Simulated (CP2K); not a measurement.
# GFN2-xTB run of CH4GeN (SMILES [N]=[CH][GeH3])

Aim: the energy change on altering one bond length of CH4GeN at GFN2-xTB, from 2 runs. 

The calculation is run with CP2K 2026.2.

1 further run of the same task is left out (it didn't finish).

## (1) The system as given

The species is CH4GeN (7 atoms), meant as a doublet with charge 0. As SMILES, `[N]=[CH][GeH3]`. The shape comes from GFN2-xTB, which is rough for such elements, and wasn't checked as a minimum.

Bond lengths: N1–C2 1.205 Å, C2–Ge3 2.034 Å, C2–H4 1.092 Å, Ge3–H5 1.506 Å, Ge3–H6 1.495 Å, Ge3–H7 1.496 Å. Angles: N1–C2–Ge3 119.2°, N1–C2–H4 128.1°, Ge3–C2–H4 112.7°, C2–Ge3–H5 109.1°, C2–Ge3–H6 110.1°, C2–Ge3–H7 109.8°, H5–Ge3–H6 109.8°, H5–Ge3–H7 109.5°, H6–Ge3–H7 108.6°.

## (2) Energy and forces at GFN2-xTB

mol.inp

```
&global
 project mol
 run_type ENERGY_FORCE
 print_level MEDIUM
&end global

&force_eval
 method QUICKSTEP
 &dft
  multiplicity 2
  lsd T
  ! Quickstep
  &qs
   method XTB
   eps_default 1.0E-10
   &xtb
    gfn_type TBLITE
    &tblite
     method GFN2
    &end tblite
    check_atomic_charges F
   &end xtb
  &end qs
  &poisson
   periodic NONE
   poisson_solver ANALYTIC
  &end poisson
  ! SCF settings
  &scf
   scf_guess ATOMIC
   eps_scf 1.0E-06
   max_scf 150
   added_mos 4
   &diagonalization
    algorithm STANDARD
   &end diagonalization
   &mixing
    method DIRECT_P_MIXING
    alpha 0.4
   &end mixing
   &smear ON
    method FERMI_DIRAC
    electronic_temperature [K] 300
   &end smear
  &end scf
  ! extra output
  &print
   &moments
    periodic F
    reference COM
    max_moment 1
   &end moments
   &mo ON
    energies T
    occupation_numbers T
    ndigits 6
    &each
     qs_scf 0
    &end each
    add_last NUMERIC
   &end mo
   &hirshfeld OFF
   &end hirshfeld
  &end print
 &end dft
 &subsys
  &cell
   abc 14.9 15.4 14.4
   periodic NONE
  &end cell
  &coord
   SCALED T
   N    0.47306946   0.39115714   0.57326771
   C    0.44891913   0.43623442   0.50963576
   Ge   0.49958893   0.55836364   0.49728229
   H    0.40125067   0.42032338   0.45458785
   H    0.45569430   0.60280065   0.41590868
   H    0.48217215   0.60884286   0.58409132
   H    0.59874933   0.55413766   0.48185799
  &end coord
 &end subsys
 &print
  &forces ON
  &end forces
 &end print
&end force_eval
```

Started as:

```console
$ OMP_NUM_THREADS=1 cp2k.psmp mol.inp > mol.out
```

Standard output:

```text
CP2K| version string:                                       CP2K version 2026.2
[...]
 GLOBAL| Method name                                                        CP2K
[...]
 GLOBAL| Run type                                                   ENERGY_FORCE
[...]
                             - Atoms:                                          7
[...]
                             - Spherical basis functions:                     21
[...]
 Number of electrons:                                                          9
[...]
  *** SCF run converged in    16 steps ***
[...]
  Fermi energy:                                                -0.34718946816862
[...]
 TB_DIPOLE| Moment [Debye]         -0.15159519       1.77169364      -1.31020258
 TB_DIPOLE| Derivative [a.u.]       0.00000000       0.00000000       0.00000000
[...]
 ENERGY| Total FORCE_EVAL ( QS ) energy [hartree]             -8.912718813891347
 FORCES| Atomic forces [hartree/bohr]
 FORCES|   Atom     x               y               z               |f|
 FORCES|      1  1.57157699E-03 -5.56456173E-03  5.67469113E-03   8.10162458E-03
 FORCES|      2 -6.73088722E-04  9.29973648E-03 -6.64583266E-03   1.14501196E-02
 FORCES|      3 -4.95891159E-04 -1.60828464E-03  2.66429507E-04   1.70395780E-03
 FORCES|      4 -1.78747358E-04 -1.50724174E-03  5.56234725E-04   1.61651642E-03
 FORCES|      5  8.14727048E-05 -4.33275215E-04  4.66814414E-04   6.42091046E-04
 FORCES|      6 -5.76439922E-05 -1.33593028E-04 -2.37620936E-04   2.78628132E-04
 FORCES|      7 -2.47678458E-04 -5.27801274E-05 -8.07161727E-05   2.65792139E-04
 FORCES| Sum     1.75261281E-16 -5.88857305E-18 -1.17120940E-16
 FORCES| Total atomic force                                       2.10875571E-16
[...]
```

Run time: 0.3 s. Hardware: 1 thread of Arm Neoverse V1, shared host.

## (3) The distorted shape

molecule.inp

```
&global
   project molecule
   run_type ENERGY_FORCE
   print_level MEDIUM
&end global

&force_eval
   method QS
   &dft
      multiplicity 2
      spin_polarized T
      &qs
         method XTB
         eps_default 1.0E-10
         &xtb
            gfn_type TBLITE
            &tblite
               method GFN2
            &end tblite
            check_atomic_charges F
         &end xtb
      &end qs
      ! cluster boundary conditions
      &poisson
         periodic NONE
         poisson_solver ANALYTIC
      &end poisson
      &scf
         scf_guess ATOMIC
         eps_scf 1.0E-06
         max_scf 150
         added_mos 4
         &diagonalization
            algorithm STANDARD
         &end diagonalization
         &mixing
            method DIRECT_P_MIXING
            alpha 0.4
         &end mixing
         &smear ON
            method FERMI_DIRAC
            electronic_temperature [K] 300
         &end smear
      &end scf
      ! extra output
      &print
         &moments
            periodic F
            reference COM
            max_moment 1
         &end moments
         &mo ON
            energies T
            occupation_numbers T
            ndigits 6
            &each
               qs_scf 0
            &end each
            add_last NUMERIC
         &end mo
         &hirshfeld OFF
         &end hirshfeld
      &end print
   &end dft
   ! structure
   &subsys
      &cell
         abc 14.9 15.8 15.2
         periodic NONE
      &end cell
      &coord
         SCALED T
         N    0.47306946   0.37915237   0.54473967
         C    0.44891913   0.42308845   0.48445678
         Ge   0.49958893   0.54212579   0.47275349
         H    0.40125067   0.40758022   0.43230612
         H    0.45569430   0.58543782   0.39566270
         H    0.47172215   0.62084763   0.60433730
         H    0.59874933   0.53800680   0.45814099
      &end coord
   &end subsys
   &print
      &forces ON
      &end forces
   &end print
&end force_eval
```

Started as:

```console
$ OMP_NUM_THREADS=1 cp2k.psmp -i molecule.inp > molecule.out 2>&1
```

Standard output:

```text
CP2K| version string:                                       CP2K version 2026.2
[...]
 GLOBAL| Method name                                                        CP2K
[...]
 GLOBAL| Run type                                                   ENERGY_FORCE
[...]
                             - Atoms:                                          7
[...]
                             - Spherical basis functions:                     21
[...]
 Number of electrons:                                                          9
[...]
  *** SCF run converged in    23 steps ***
[...]
  Fermi energy:                                                -0.35682217819786
[...]
 TB_DIPOLE| Moment [Debye]         -0.03029922       0.84438545      -2.28777658
 TB_DIPOLE| Derivative [a.u.]       0.00000000       0.00000000       0.00000000
[...]
 ENERGY| Total FORCE_EVAL ( QS ) energy [hartree]             -8.851688825962228
 FORCES| Atomic forces [hartree/bohr]
 FORCES|   Atom     x               y               z               |f|
 FORCES|      1 -7.08675398E-04 -1.47976797E-03 -5.56085218E-03   5.79784538E-03
 FORCES|      2 -2.90267103E-03 -8.51672564E-03  9.77310879E-03   1.32843431E-02
 FORCES|      3 -1.36542570E-02  1.78661221E-02  4.10120819E-02   4.67720848E-02
 FORCES|      4  2.22768833E-03  2.95344513E-03 -6.76365811E-04   3.76070527E-03
 FORCES|      5 -2.77755670E-03  5.93536778E-03 -1.07062861E-02   1.25526082E-02
 FORCES|      6  6.93770273E-03 -1.82406151E-02 -3.13000953E-02   3.68856032E-02
 FORCES|      7  1.08777691E-02  1.48217367E-03 -2.54159134E-03   1.12686461E-02
 FORCES| Sum    -8.67361738E-18  3.05745013E-17 -2.55004351E-16
 FORCES| Total atomic force                                       2.56977141E-16
[...]
```

Wall time 0.32 s (1 thread of Arm Neoverse V1, shared host).

## (4) What came out

At GFN2-xTB:

| quantity | value |
| --- | --- |
| first shape: total energy | -8.91272 Eh |
| first shape: dipole moment (from atomic charges alone) | 2.21 D |
| first shape: HOMO energy (highest over α and β) | -9.81 eV |
| first shape: LUMO energy (lowest over α and β) | -9.08 eV |
| first shape: largest force on an atom | 0.589 eV/Å |
| distorted shape: total energy | -8.85169 Eh |
| distorted shape: dipole moment (from atomic charges alone) | 2.44 D |
| distorted shape: HOMO energy (highest over α and β) | -10.06 eV |
| distorted shape: LUMO energy (lowest over α and β) | -9.36 eV |
| distorted shape: largest force on an atom | 2.405 eV/Å |
| energy change with the Ge3–H6 bond stretched from 1.495 to 2.392 Å | 1.661 eV |

In words: With the Ge3–H6 bond stretched from 1.495 to 2.392 Å the energy rises by 1.66 eV (38 kcal/mol). The first shape isn't relaxed at this level, so the change isn't measured from a minimum. The largest force (first shape) is 0.59 eV/Å: the shape isn't a stationary point for this species at this level. The dipole (first shape) comes from point charges on the atoms alone, without atomic dipoles, so it is partial. The dipole (distorted shape) comes from point charges on the atoms alone, without atomic dipoles, so it is partial.
